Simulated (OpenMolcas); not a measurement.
# Cl, step by step

Wanted: a series of 9 runs (ROHF/cc-pVDZ, CASSCF(7,4)/cc-pVDZ, CASPT2(7,4)/cc-pVDZ, CASPT2[IPEA 0](7,4)/cc-pVDZ, SC-NEVPT2(7,4)/cc-pVDZ, PC-NEVPT2(7,4)/cc-pVDZ, MC-PDFT[tPBE](7,4)/cc-pVDZ, MC-PDFT[ftPBE](7,4)/cc-pVDZ, and more) of Cl. 

The results are computed with OpenMolcas 26.06.

106 further runs of the same task are left out: 106 set aside as unsound or not needed.

### 1 The energy at ROHF/cc-pVDZ (run 1)

The input, mol.xyz:

```xyz
1

Cl     0.000000     0.000000     0.000000
```

The input, step1.inp:

```
&GATEWAY
 BASLIB=$CurrDir
 COORD=mol.xyz
 BASIS=cc-pVDZ
 GROUP=NoSym

&SEWARD

&SCF
 UHF
 SPIN=2
 PRORBITALS=1 1

&RASSCF
 FILEORB=$Project.UnaOrb
 SPIN=2
 NACTEL=1 0 0
 INACTIVE=8
 RAS2=1
 OUTORBITALS=Canonical
 ORBLISTING=Nothing
```

The basis set cc-pVDZ is read from a file made from the Basis Set Exchange's data (not shown).

Launch:

```bash
$ export MOLCAS_MEM=1860
$ pymolcas step1.inp > step1.log
```

The program printed:

```text
--- Start Module: gateway ---
[...]
--- Stop Module: gateway /rc=_RC_ALL_IS_WELL_ ---
[...]
      Basis functions           18
[...]
--- Start Module: scf ---
[...]
       Convergence after   8 Iterations
[...]
::    Total SCF energy                               -459.4711434860
[...]
      Total spin, S                                     0.5028293575
[...]
--- Stop Module: scf /rc=_RC_ALL_IS_WELL_ ---
--- Start Module: rasscf ---
[...]
      Number of active orbitals                  1
[...]
      Spin quantum number                      0.5
[...]
      Active orbitals                            1
[...]
      Number of CSFs                             1
[...]
      Number of root(s) required                 1
[...]
      Convergence after  6 iterations
[...]
      printout of CI-coefficients larger than  0.05 for root  1
      energy=    -459.467181
      conf/sym  1     Coeff  Weight
             1  u   1.00000 1.00000
      Natural orbitals and occupation numbers for root  1
      sym 1:   1.000000
      ************************************************************************************************************************
      *                                                    Final results                                                     *
[...]
::    RASSCF root number  1 Total energy:   -459.46718059
[...]
      Total electronic charge=   17.000000
      Total            charge=   -0.000000
[...]
      Dipole Moment (debye):
      Origin of the operator (angstrom)=    0.0000    0.0000    0.0000
                   X=  8.6750E-16               Y=  6.1007E-16               Z=  1.5077E-16           Total=  1.0712E-15
      Quadrupole Moment (debye*angstrom):
[...]
--- Stop Module: rasscf /rc=_RC_ALL_IS_WELL_ ---
[...]
```

Wall time 2.9 s (1 thread of AMD EPYC 7R43 (Zen 3), shared host); peak memory 0.37 GiB.

### 2 The Cl atom: the energy at CASSCF(7,4)/cc-pVDZ (run 2)

mol.xyz is that of step 1.

The input, step2.input:

```
* Cl CASSCF
>>> EXPORT MOLCAS_PRINT=2

&GATEWAY
  BasLib = $CurrDir
  Coord = mol.xyz
  Basis = cc-pVDZ
  Group = NoSym

&SEWARD

&RASSCF
  FileOrb = $CurrDir/step1.RasOrb
  Spin = 2
  Nactel = 7 0 0
  Inactive = 5
  Ras2 = 4
  OrbListing = Nothing
  OrbAppear = Compact
```

The basis set cc-pVDZ is read from a file made from the Basis Set Exchange's data (not shown).

Run the same way, it converges to -459.46718 Eh (log not shown).

Runs 3 to 6 aren't shown in full; the table further down has their settings and results.

### 3 The Cl atom: the energy at MC-PDFT[tPBE](7,4)/cc-pVDZ (run 7)

mol.xyz is that of step 2.

The input, step7.input:

```
&GATEWAY
 BasLib=$CurrDir
 Coord=mol.xyz
 Basis=cc-pVDZ
 Group=NoSym

&SEWARD

&RASSCF
 FileOrb=$CurrDir/step2.RasOrb
 Spin=2
 Nactel=7 0 0
 Inactive=5
 Ras2=4
 OrbListing=Nothing
 OrbAppear=Compact

&MCPDFT
 KSDFT=T:PBE
```

The basis set cc-pVDZ is read from a file made from the Basis Set Exchange's data (not shown).

Launch:

```bash
$ export MOLCAS_MEM=1860
$ pymolcas step7.input > step7.log
```

The program printed:

```text
--- Start Module: gateway ---
[...]
--- Stop Module: gateway /rc=_RC_ALL_IS_WELL_ ---
[...]
      Basis functions           18
[...]
--- Start Module: rasscf ---
[...]
      Number of active orbitals                  4
[...]
      Spin quantum number                      0.5
[...]
      Active orbitals                            4
[...]
      Number of CSFs                             4
[...]
      Number of root(s) required                 1
[...]
 ###    WARNING: Problems in orbital optimization.                           ###
 ###############################################################################
  Warning: In symmetry  1, orbital p=   6 has diagonal density matrix element D(p,p) close to two. (2 - D(p,p))=  8.881784E-16
[...]
 ###    WARNING: Problems in orbital optimization.                           ###
 ###############################################################################
  Warning: In symmetry  1, orbital p=   6 has diagonal density matrix element D(p,p) close to two. (2 - D(p,p))=  4.440892E-16
[...]
 ###    WARNING: Problems in orbital optimization.                           ###
 ###############################################################################
  Warning: In symmetry  1, orbital p=   6 has diagonal density matrix element D(p,p) close to two. (2 - D(p,p))=  0.000000E+00
[...]
      Convergence after  4 iterations
[...]
      printout of CI-coefficients larger than  0.05 for root  1
      energy=    -459.467181
      conf/sym  1111     Coeff  Weight
             1  222u   1.00000 1.00000
      Natural orbitals and occupation numbers for root  1
      sym 1:   2.000000   2.000000   2.000000   1.000000
      ************************************************************************************************************************
      *                                                    Final results                                                     *
[...]
::    RASSCF root number  1 Total energy:   -459.46718059
[...]
      Total electronic charge=   17.000000
      Total            charge=   -0.000000
[...]
      Dipole Moment (debye):
      Origin of the operator (angstrom)=    0.0000    0.0000    0.0000
                   X=  8.6750E-16               Y=  6.1007E-16               Z=  1.5077E-16           Total=  1.0712E-15
      Quadrupole Moment (debye*angstrom):
[...]
--- Stop Module: rasscf /rc=_RC_ALL_IS_WELL_ ---
--- Start Module: mcpdft ---
[...]
::    MCPDFT root number  1 Total energy:   -459.94101188
--- Stop Module: mcpdft /rc=_RC_ALL_IS_WELL_ ---
[...]
```

It took 2.5 s on 1 thread of AMD EPYC 7R43 (Zen 3), shared host; peak memory 0.37 GiB.

Run 8 isn't shown in full; the table further down has it.

### 4 The Cl atom: the energy at MRCI(7,4)/cc-pVDZ (run 9)

mol.xyz is that of step 3.

The input, step9.inp:

```
&GATEWAY
  BasLib=$CurrDir
  Coord=mol.xyz
  Basis=cc-pVDZ
  Group=NoSym

&SEWARD

&RASSCF
  FileOrb=$CurrDir/step2.RasOrb
  Spin=2
  Nactel=7 0 0
  Inactive=5
  Ras2=4
  OrbListing=Nothing
  OrbAppear=Compact

&MOTRA
  LumOrb
  Frozen=5

&GUGA
  Electrons=7
  Spin=2
  Inactive=0
  Active=4
  CIAll=1

&MRCI
  SDCI
```

The basis set cc-pVDZ is read from a file made from the Basis Set Exchange's data (not shown).

Run the same way, it converges to -459.59409 Eh (log not shown).

### 5 The series

```tsv
run	level	active rule	inactive	energy (Eh)	dipole moment (D) of the reference	wall time
1	ROHF/cc-pVDZ	–	–	-459.467181	0.00	2.9 s
2	CASSCF(7,4)/cc-pVDZ	full valence	5	-459.467181	0.00	2.1 s
3	CASPT2(7,4)/cc-pVDZ	full valence	5	-459.582362	0.00	2.7 s
4	CASPT2[IPEA 0](7,4)/cc-pVDZ	full valence	5	-459.585808	0.00	2.3 s
5	SC-NEVPT2(7,4)/cc-pVDZ	full valence	5	-459.568001	0.00	2.4 s
6	PC-NEVPT2(7,4)/cc-pVDZ	full valence	5	-459.568565	0.00	2.4 s
7	MC-PDFT[tPBE](7,4)/cc-pVDZ	full valence	5	-459.941012	0.00	2.5 s
8	MC-PDFT[ftPBE](7,4)/cc-pVDZ	full valence	5	-460.030545	0.00	2.6 s
9	MRCI(7,4)/cc-pVDZ	full valence	5	-459.594087	0.00	2.7 s
```

### 6 What came out

| quantity | value |
| --- | --- |
| Cl atom, run 9: total energy | -459.59409 Eh |
| Cl atom, run 9: dipole moment (CASSCF density) | 0.00 D |

**Reading.** Below the ROHF energy at the same shape and in the same basis (cc-pVDZ): CASSCF(7,4) +0.0 mEh; CASPT2(7,4) -115.2 mEh; CASPT2[IPEA 0](7,4) -118.6 mEh; SC-NEVPT2(7,4) -100.8 mEh; PC-NEVPT2(7,4) -101.4 mEh; MRCI(7,4) -126.9 mEh. Active-space methods hold only the correlation inside their space unless a perturbation or CI step follows. All runs together took 23 s, the longest 2.9 s.
